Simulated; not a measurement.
# Ca2SnGe2: a trial structure relaxed, part 2 of 2

Aim: relax Ca2SnGe2 from this start, ThCr2Si2 type (I4/mmm, No. 139), and see where it ends.

DFT PBE, scalar-relativistic, plane waves, PAW.

## 4. Full relaxation

input.yaml

```yaml
crystal:
  lattice:
    - [-2.4603543548, 2.4603543548, 5.8050026545]
    - [2.4603543548, -2.4603543548, 5.8050026545]
    - [2.4603543548, 2.4603543548, -5.8050026545]
  atoms:
    - { symbol: Ca, position: [0.25, 0.75, 0.5] }
    - { symbol: Ca, position: [0.75, 0.25, 0.5] }
    - { symbol: Sn, position: [0.0, 0.0, 0.0] }
    - { symbol: Ge, position: [0.6021102839, 0.6021102839, 0.0] }
    - { symbol: Ge, position: [0.3978897161, 0.3978897161, 0.0] }
basis:
  ecutwfc: 420
kpoints:
  mp_grid: { grid: [12, 12, 12] }
hamiltonian:
  xc: pbe
scf:
  occupations: { method: gaussian, width: 0.1 }
output:
  forces: true
  stress: true
  eigenvalues: true
relax:
  adjacent_minimum: "off"
  f_tol: 0.01
  max_steps: 80
  cell: { stress_tol: 0.05 }
```

Started as:

```bash
$ dft run input.yaml --threads 1 --pin off --max-ram 2560MiB --backend cpu --events-out ev --progress --plain --runs-dir out
```

The program printed:

```text
Warning: RAYON_NUM_THREADS=1 ignored (pool sized by the plan → 1); use --threads N
Engine: dft, aarch64-unknown-linux-gnu
Pseudopotentials: kind: paw
Pseudopotential: Ca, paw, valence charge 10, recommended cutoff 420 eV (normal), Ca.paw
Pseudopotential: Sn, paw, valence charge 14, recommended cutoff 420 eV (normal), Sn.paw
Pseudopotential: Ge, paw, valence charge 14, recommended cutoff 420 eV (normal), Ge.paw
Functional definition: PBE
  parameter kappa = 0.804
  parameter beta = 0.06672455060314922
  exchange = pbe_x(kappa = kappa, mu = beta*pi^2/3)
  correlation = pbe_c(beta = beta)
Crystal: 5 atoms, lattice volume = 140.559 Å³
Basis set: ecut = 420 eV, 2759 PW (Γ), exchange–correlation on 96×96×96 points (8 copies of the dense FFT grid, shifted against one another)
Bands: 38, of which v1, the nominal top of the filled ones, is band 31 counted from 1 (30 counted from 0)
Symmetry: 16 space group operations
Space group: I4/mmm (ITA 139), of the structure as read, at distance tolerance 5.2e-5 Å
k-points: 163 of 1728
Non-local potential: Ca, projectors of the file, l = 0: 3, l = 1: 2, l = 2: 2
Non-local potential: Sn, projectors of the file, l = 0: 2, l = 1: 2, l = 2: 2, l = 3: 2
Non-local potential: Ge, projectors of the file, l = 0: 2, l = 1: 2, l = 2: 3, l = 3: 1
PAW form: soft (Blöchl's): semilocal exchange-correlation on the pseudo side does not see the compensation charge
PAW one-centre angular grid: Ca, 110 points (default); XC on 64 Gauss nodes
PAW one-centre angular grid: Sn, 590 points (default); XC on 64 Gauss nodes
PAW one-centre angular grid: Ge, 590 points (default); XC on 64 Gauss nodes
Initial density: superposition of atomic densities (neutral atoms: chi_scale 0, normalization atom), corrected by the library's trained network
Initial wavefunctions: pseudopotential atomic-orbital guess
Functional: x = pbe(κ = 0.804, μ = 0.2195149727645171), c = pbe(β = 0.06672455060314922)
SCF iter   1: F=—  HF=-18248.649918 eV  |F-HF|=—  |Δ(HF+E_count)|=         —  Δρ=3.01e-3  dr2=3.81e-2  ethr=1.77e-3  ⟨swp⟩=9.8  Hψ=30128  notcnv=0
preconditioner: auto → Kerker (q_TF=auto, 2.380 Å⁻¹)  [metal: Δε(μ)=0.006 eV  Ē_g=5.793 eV  σ=0.100 eV  W_gap=0.03  n_scr=32 (ndim 8)  ℏωp=12.5 eV  f_vac=0.000  D(μ)=5.39/eV (n_scr^D=36)]
SCF iter   2: F=—  HF=-18248.647077 eV  |F-HF|=—  |Δ(HF+E_count)|=   2.84e-3  Δρ=1.60e-3  dr2=1.08e-2  ethr=6.14e-5  ⟨swp⟩=1.3  Hψ=7540  notcnv=0
SCF iter   3: F=—  HF=-18248.646089 eV  |F-HF|=—  |Δ(HF+E_count)|=   9.89e-4  Δρ=4.07e-4  dr2=3.19e-4  ethr=1.74e-5  ⟨swp⟩=2.0  Hψ=6699  notcnv=0
SCF iter   4: F=—  HF=-18248.646093 eV  |F-HF|=—  |Δ(HF+E_count)|=   4.03e-6  Δρ=2.50e-4  dr2=1.31e-4  ethr=5.14e-7  ⟨swp⟩=2.1  Hψ=10547  notcnv=0
SCF iter   5: F=—  HF=-18248.646047 eV  |F-HF|=—  |Δ(HF+E_count)|=   4.57e-5  Δρ=8.79e-5  dr2=2.37e-5  ethr=2.11e-7  ⟨swp⟩=2.0  Hψ=10667  notcnv=0
SCF iter   6: F=—  HF=-18248.645954 eV  |F-HF|=—  |Δ(HF+E_count)|=   9.31e-5  Δρ=2.99e-5  dr2=1.65e-6  ethr=3.83e-8  ⟨swp⟩=2.0  Hψ=7009  notcnv=0
SCF iter   7: F=—  HF=-18248.645954 eV  |F-HF|=—  |Δ(HF+E_count)|=   5.75e-7  Δρ=1.04e-5  dr2=2.30e-7  ethr=2.66e-9  ⟨swp⟩=2.0  Hψ=7989  notcnv=0
SCF iter   8: F=-18248.645954 eV  HF=-18248.645954 eV  |F-HF|=1.58e-8  |Δ(HF+E_count)|=   6.99e-8  Δρ=3.16e-6  dr2=3.76e-8  ethr=1.61e-10  ⟨swp⟩=9.2  Hψ=25091  notcnv=0
SCF 1 converged in 8 iterations: F = -18248.645954 eV  dr2 = 3.76e-8
relax step   1: F+E_penalty+E_count = -18248.64595440 eV  Δ(F+E_penalty+E_count) = +0.000e0 eV  max|allowed force component| = 5.644e-2 eV/Å  Δτ_max = 0.0000 Å  P = +0.086 GPa  Ω = 140.559 Å³  (8 SCF iters, dr2 threshold 1.00e-7 eV, accepted)
Crystal: 5 atoms, lattice volume = 141.052 Å³
Basis set: ecut = 420 eV, 2767 PW (Γ), exchange–correlation on 96×96×96 points (8 copies of the dense FFT grid, shifted against one another)
Initial density: handed on by an earlier stage of this run
Initial wavefunctions: those handed on with the density
iter 1 solved again at ethr=3.58e-6 eV; its pass at ethr=3.10e-3 eV (dr2=2.22e-3 eV) is discarded
SCF iter   1: F=—  HF=-18248.648350 eV  |F-HF|=—  |Δ(HF+E_count)|=         —  Δρ=6.63e-4  dr2=2.25e-3  ethr=3.58e-6  ⟨swp⟩=2.2  Hψ=30921  notcnv=0
preconditioner: auto → Kerker (q_TF=auto, 2.379 Å⁻¹)  [metal: Δε(μ)=0.000 eV  Ē_g=5.804 eV  σ=0.100 eV  W_gap=0.00  n_scr=32 (ndim 8)  ℏωp=12.5 eV  f_vac=0.000  D(μ)=5.94/eV (n_scr^D=36)]
SCF iter   2: F=—  HF=-18248.648058 eV  |F-HF|=—  |Δ(HF+E_count)|=   2.92e-4  Δρ=3.22e-4  dr2=5.03e-4  ethr=3.58e-6  ⟨swp⟩=1.3  Hψ=6242  notcnv=0
SCF iter   3: F=—  HF=-18248.647974 eV  |F-HF|=—  |Δ(HF+E_count)|=   8.38e-5  Δρ=7.44e-5  dr2=1.68e-5  ethr=8.11e-7  ⟨swp⟩=2.0  Hψ=6824  notcnv=0
SCF iter   4: F=—  HF=-18248.647871 eV  |F-HF|=—  |Δ(HF+E_count)|=   1.03e-4  Δρ=2.81e-5  dr2=1.93e-6  ethr=2.71e-8  ⟨swp⟩=2.0  Hψ=8302  notcnv=0
SCF iter   5: F=—  HF=-18248.647871 eV  |F-HF|=—  |Δ(HF+E_count)|=   6.79e-8  Δρ=9.51e-6  dr2=2.92e-7  ethr=3.97e-10  ⟨swp⟩=7.2  Hψ=26943  notcnv=0
SCF iter   6: F=-18248.647871 eV  HF=-18248.647871 eV  |F-HF|=7.67e-8  |Δ(HF+E_count)|=   1.60e-8  Δρ=4.30e-6  dr2=2.74e-8  ethr=3.97e-10  ⟨swp⟩=4.0  Hψ=18398  notcnv=0
SCF 2 converged in 6 iterations: F = -18248.647871 eV  dr2 = 2.74e-8
relax step   2: F+E_penalty+E_count = -18248.64787115 eV  Δ(F+E_penalty+E_count) = -1.917e-3 eV  max|allowed force component| = 2.531e-2 eV/Å  Δτ_max = 0.0018 Å  P = +0.045 GPa  Ω = 141.052 Å³  energy of the carried Pulay correction = -4.850e-5 eV  (6 SCF iters, dr2 threshold 2.46e-7 eV, accepted)
Crystal: 5 atoms, lattice volume = 141.455 Å³
Basis set: ecut = 420 eV, 2791 PW (Γ), exchange–correlation on 96×96×96 points (8 copies of the dense FFT grid, shifted against one another)
iter 1 solved again at ethr=2.09e-6 eV; its pass at ethr=3.10e-3 eV (dr2=1.30e-3 eV) is discarded
SCF iter   1: F=—  HF=-18248.648563 eV  |F-HF|=—  |Δ(HF+E_count)|=         —  Δρ=4.92e-4  dr2=1.33e-3  ethr=2.09e-6  ⟨swp⟩=2.0  Hψ=30786  notcnv=0
preconditioner: auto → Kerker (q_TF=auto, 2.378 Å⁻¹)  [metal: Δε(μ)=0.004 eV  Ē_g=5.797 eV  σ=0.100 eV  W_gap=0.02  n_scr=32 (ndim 8)  ℏωp=12.5 eV  f_vac=0.000  D(μ)=6.09/eV (n_scr^D=44)]
SCF iter   2: F=—  HF=-18248.648395 eV  |F-HF|=—  |Δ(HF+E_count)|=   1.67e-4  Δρ=2.36e-4  dr2=2.96e-4  ethr=2.09e-6  ⟨swp⟩=1.3  Hψ=6248  notcnv=0
SCF iter   3: F=—  HF=-18248.648343 eV  |F-HF|=—  |Δ(HF+E_count)|=   5.24e-5  Δρ=5.59e-5  dr2=1.06e-5  ethr=4.78e-7  ⟨swp⟩=2.0  Hψ=6829  notcnv=0
SCF iter   4: F=—  HF=-18248.648242 eV  |F-HF|=—  |Δ(HF+E_count)|=   1.01e-4  Δρ=2.25e-5  dr2=9.80e-7  ethr=1.71e-8  ⟨swp⟩=2.0  Hψ=10949  notcnv=0
SCF iter   5: F=—  HF=-18248.648242 eV  |F-HF|=—  |Δ(HF+E_count)|=   2.15e-7  Δρ=1.11e-5  dr2=2.88e-7  ethr=1.58e-9  ⟨swp⟩=2.0  Hψ=10878  notcnv=0
SCF iter   6: F=—  HF=-18248.648242 eV  |F-HF|=—  |Δ(HF+E_count)|=   3.93e-8  Δρ=4.62e-6  dr2=6.07e-8  ethr=4.65e-10  ⟨swp⟩=2.0  Hψ=10935  notcnv=0
SCF iter   7: F=-18248.648242 eV  HF=-18248.648242 eV  |F-HF|=3.27e-10  |Δ(HF+E_count)|=  1.78e-10  Δρ=1.15e-6  dr2=2.96e-9  ethr=6.46e-11  ⟨swp⟩=4.3  Hψ=18712  notcnv=0
SCF 3 converged in 7 iterations: F = -18248.648242 eV  dr2 = 2.96e-9
relax step   3: F+E_penalty+E_count = -18248.64824153 eV  Δ(F+E_penalty+E_count) = -3.704e-4 eV  max|allowed force component| = 2.632e-3 eV/Å  Δτ_max = 0.0008 Å  P = +0.002 GPa  Ω = 141.455 Å³  energy of the carried Pulay correction = -8.802e-5 eV  (7 SCF iters, dr2 threshold 4.00e-8 eV, accepted)
Initial wavefunctions: pseudopotential atomic-orbital guess (no wavefunctions were taken with the density)
iter 1 solved again at ethr=4.78e-7 eV; its pass at ethr=3.10e-3 eV (dr2=2.96e-4 eV) is discarded
SCF iter   1: F=—  HF=-18248.647058 eV  |F-HF|=—  |Δ(HF+E_count)|=         —  Δρ=2.73e-4  dr2=2.35e-6  ethr=4.78e-7  ⟨swp⟩=3.0  Hψ=43878  notcnv=0
preconditioner: auto → Kerker (q_TF=auto, 2.378 Å⁻¹)  [metal: Δε(μ)=0.005 eV  Ē_g=5.792 eV  σ=0.100 eV  W_gap=0.03  n_scr=32 (ndim 8)  ℏωp=12.5 eV  f_vac=0.000  D(μ)=6.06/eV (n_scr^D=44)]
SCF iter   2: F=—  HF=-18248.647986 eV  |F-HF|=—  |Δ(HF+E_count)|=   9.27e-4  Δρ=1.38e-4  dr2=5.73e-7  ethr=3.78e-9  ⟨swp⟩=2.0  Hψ=7815  notcnv=0
SCF iter   3: F=—  HF=-18248.648332 eV  |F-HF|=—  |Δ(HF+E_count)|=   3.47e-4  Δρ=8.38e-6  dr2=8.49e-9  ethr=9.24e-10  ⟨swp⟩=2.2  Hψ=8323  notcnv=0
SCF iter   4: F=—  HF=-18248.648334 eV  |F-HF|=—  |Δ(HF+E_count)|=   1.18e-6  Δρ=1.26e-6  dr2=2.24e-9  ethr=1.37e-11  ⟨swp⟩=2.0  Hψ=10989  notcnv=0
SCF iter   5: F=—  HF=-18248.648334 eV  |F-HF|=—  |Δ(HF+E_count)|=   2.76e-9  Δρ=5.71e-7  dr2=7.35e-10  ethr=3.62e-12  ⟨swp⟩=2.0  Hψ=10834  notcnv=0
SCF iter   6: F=—  HF=-18248.648334 eV  |F-HF|=—  |Δ(HF+E_count)|=  8.29e-10  Δρ=2.26e-7  dr2=1.78e-10  ethr=1.18e-12  ⟨swp⟩=2.0  Hψ=7183  notcnv=0
SCF iter   7: F=—  HF=-18248.648334 eV  |F-HF|=—  |Δ(HF+E_count)|=  3.64e-11  Δρ=1.09e-7  dr2=5.26e-11  ethr=1.00e-12  ⟨swp⟩=4.5  Hψ=19290  notcnv=0
SCF iter   8: F=-18248.648334 eV  HF=-18248.648334 eV  |F-HF|=7.28e-12  |Δ(HF+E_count)|=    0.00e0  Δρ=4.26e-8  dr2=8.49e-12  ethr=1.00e-12  ⟨swp⟩=4.0  Hψ=17594  notcnv=0
SCF 4 converged in 8 iterations: F = -18248.648334 eV  dr2 = 8.49e-12
relax step   4: F+E_penalty+E_count = -18248.64833364 eV  Δ(F+E_penalty+E_count) = -9.211e-5 eV  max|allowed force component| = 2.625e-3 eV/Å  Δτ_max = 0.0000 Å  P = +0.002 GPa  Ω = 141.455 Å³  stress off target by 3.53e-3 GPa  SCF on the basis re-selected at this cell (its energy is not comparable with the rows above)  (8 SCF iters)
basis re-selected at this cell: Δ(F+E_penalty+E_count) = -9.211e-5 eV, ΔP = +0.000 GPa vs the last step (what re-selecting the basis moved, of the pressure what is left beyond the Pulay correction that the steps carried, after the strain that the cell walked since its last selection, with what the two solves' SCF thresholds leave and, on support functions, any second-order correction that the steps lacked; it is no measure of the basis error at this ecutwfc). This SCF's stress stands 3.53e-3 GPa from its target on what of the cell is left free (relax.cell.stress_tol is 5.00e-2 GPa) and its largest allowed force component is 2.63e-3 eV/Å (relax.f_tol is 1.00e-2 eV/Å): within both
SCF converged after 8 iterations
Free energy (F): -18248.648334 eV
Harris-Foulkes:  -18248.648334 eV  (|F-HF|=7.28e-12)
Internal energy: -18248.618053 eV  (E = F + TS)
E sigma→0 (E₀):  -18248.633194 eV
Entropy (-TS):   -0.030280 eV (-6.056 meV/atom)
Fermi energy:    7.719601 eV
--- Per-component energies (eV) ---
  E_band       = -717.308754
  E_kinetic    = 962.703257
  E_local      = -7612.171201  (includes V_loc(G=0)·N_el)
  E_nonlocal   = 928.914739
  E_hartree    = 3335.901941
  E_xc         = -807.201485
  E_vxc        = -566.007476  (∫ρ·V_xc dr)
  E_paw        = -9888.207239  (= ΣΔE_a)
  E_vpaw       = -1102.552587  (= ΣTr[D̂ρ^β])
  E_aug_tail   = 0.000575  (compensation charges beyond the density's cutoff)
  E_ewald      = -5168.558640
  E_smearing   = -0.030280  (= −TS)
  E_closure    = -0.000000  (closes the sum)
  Σ components = -18248.648334   (vs F -18248.648334, Δ=0.00e0)
--- Forces (eV/Å), atoms counted from 1 ---
  atom   1  Ca     0.00000000     0.00000000     0.00000000
  atom   2  Ca     0.00000000     0.00000000     0.00000000
  atom   3  Sn    -0.00000000     0.00000000    -0.00000000
  atom   4  Ge    -0.00000000    -0.00000000     0.00262520
  atom   5  Ge     0.00000000    -0.00000000    -0.00262520
  max |Σ_I F_I| component: 2.08e-17 eV/Å
--- Stress (GPa, compression-positive) ---
        0.003532       0.000000      -0.000000
        0.000000       0.003532       0.000000
        0.000000       0.000000      -0.001600
  P = ⅓ Tr σ = 0.0018 GPa (0.018 kbar)
--- Band table (eV; the first three rows and the last of 163) ---
  k-point 0: bands = ["-33.5365", "-33.4965", "-16.6111", "-16.5099", "-16.5099", "-16.4864", "-16.4732", "-16.4657", "-16.4573", "-16.3917", "-16.3917", "-16.3039", "-14.6813", "-14.6813", "-14.5505", "-14.4856", "-14.4810", "-14.4810", "-13.9783", "-13.9706", "-13.8873", "-13.8873", "-13.8582", "-2.2696", "1.1082", "1.6343", "4.3384", "5.4639", "5.4639", "6.1273", "7.9458", "7.9458", "8.9624", "10.2238", "10.2238", "10.6380", "10.7884", "10.8197"]
  k-point 1: bands = ["-33.5351", "-33.4978", "-16.6111", "-16.5099", "-16.5098", "-16.4862", "-16.4733", "-16.4659", "-16.4574", "-16.3915", "-16.3912", "-16.3038", "-14.6845", "-14.6667", "-14.5482", "-14.4980", "-14.4879", "-14.4793", "-13.9782", "-13.9707", "-13.8874", "-13.8872", "-13.8580", "-2.2185", "1.1153", "1.5042", "4.4034", "5.3995", "5.7514", "6.0937", "7.7647", "8.0311", "8.7515", "9.7320", "10.1011", "10.7033", "10.8895", "10.9344"]
  k-point 2: bands = ["-33.5314", "-33.5014", "-16.6111", "-16.5099", "-16.5094", "-16.4857", "-16.4733", "-16.4664", "-16.4575", "-16.3908", "-16.3899", "-16.3036", "-14.6931", "-14.6267", "-14.5441", "-14.5420", "-14.4935", "-14.4751", "-13.9779", "-13.9710", "-13.8876", "-13.8869", "-13.8576", "-2.0767", "1.1330", "1.2292", "4.6062", "5.2316", "6.0397", "6.3856", "7.3365", "7.8836", "8.2241", "9.5590", "9.9847", "10.5899", "10.8521", "10.9832"]
  k-point 162: bands = ["-33.5364", "-33.4965", "-16.6116", "-16.5131", "-16.5131", "-16.4812", "-16.4730", "-16.4708", "-16.4576", "-16.3880", "-16.3880", "-16.3030", "-14.6813", "-14.6813", "-14.5537", "-14.4834", "-14.4811", "-14.4811", "-13.9801", "-13.9706", "-13.8880", "-13.8880", "-13.8578", "-1.9703", "0.3048", "1.3958", "5.6666", "5.6666", "5.6953", "7.2546", "7.5517", "7.5517", "8.5332", "9.0132", "9.3707", "9.7019", "9.7019", "10.5085"]
--- Relaxed structure (3 steps of the walk, 3 accepted, 1 SCFs on fresh bases) ---
  F+E_penalty+E_count = -18248.64833364 eV   max|allowed force component| = 2.625e-3 eV/Å   (the final SCF, on the basis selected at the relaxed cell)
  cell:  # Å, volume = 141.4553 Å³
    - [-2.476242520458103, 2.476242520458103, 5.767304980541887]
    - [2.476242520458103, -2.476242520458103, 5.767304980541887]
    - [2.476242520458103, 2.476242520458103, -5.767304980541887]
  atoms:
    - { symbol: Ca, position: [0.24999999999999992, 0.75, 0.49999999999999994] }
    - { symbol: Ca, position: [0.75, 0.24999999999999992, 0.49999999999999994] }
    - { symbol: Sn, position: [-2.0544734614540474e-20, -2.054473461454045e-20, 2.476782542634227e-35] }
    - { symbol: Ge, position: [0.602327091043261, 0.602327091043261, -1.7968248774380599e-35] }
    - { symbol: Ge, position: [0.397672908956739, 0.397672908956739, -9.550355226130794e-36] }
```

Run time: 3.8 min. Hardware: 1 thread of Arm Neoverse V1, shared host; peak memory 0.88 GiB.

The steps of the relaxation:

| step | energy from step 1 (eV/cell) | largest force component (eV/Å) | pressure (GPa) | volume (Å³) |
| --- | --- | --- | --- | --- |
| 1 | 0.0000 | 0.0564 | 0.09 | 140.56 |
| 2 | -0.0019 | 0.0253 | 0.04 | 141.05 |
| 3 | -0.0023 | 0.0026 | 0.00 | 141.46 |
| 4 | -0.0024 | 0.0026 | 0.00 | 141.46 |

Step 1 is the start. Step 4 repeats the geometry before it on a plane-wave basis chosen anew for that cell, so its energy need not be comparable with the rows above.

Lengths and angles in the start's conventional setting:

|  | before | after | change |
| --- | --- | --- | --- |
| a (Å) | 4.921 | 4.952 | +0.6 % |
| b (Å) | 4.921 | 4.952 | +0.6 % |
| c (Å) | 11.610 | 11.535 | -0.6 % |
| volume (Å³/atom) | 28.11 | 28.29 | +0.6 % |
| shortest distance (Å) | 2.371 | 2.361 | -0.4 % |
| space group (0.01 Å) | I4/mmm | I4/mmm | same |

Forces and stress were held to the start's 16 operations: a distortion of lower symmetry was not tested.

## 5. Results

What follows sums up all 2 parts. Changes of volume or cell count from the first structure of part 1.

Formation energies count from the elements, computed with the same settings in runs not shown here.

| quantity | value |
| --- | --- |
| cell (conventional) | a = 4.952 Å, b = 4.952 Å, c = 11.535 Å, α = 90.00°, β = 90.00°, γ = 90.00° |
| space group | I4/mmm (No. 139) |
| volume | 28.29 Å³/atom |
| gap on the mesh | none (metal) |
| formation energy from the elements | -0.147 eV/atom |

The space group stayed I4/mmm, and from the first guess the volume went from 24.36 to 28.29 Å³/atom. With -0.15 eV/atom it lies under the elements, which doesn't yet make it stable against other compounds of them.
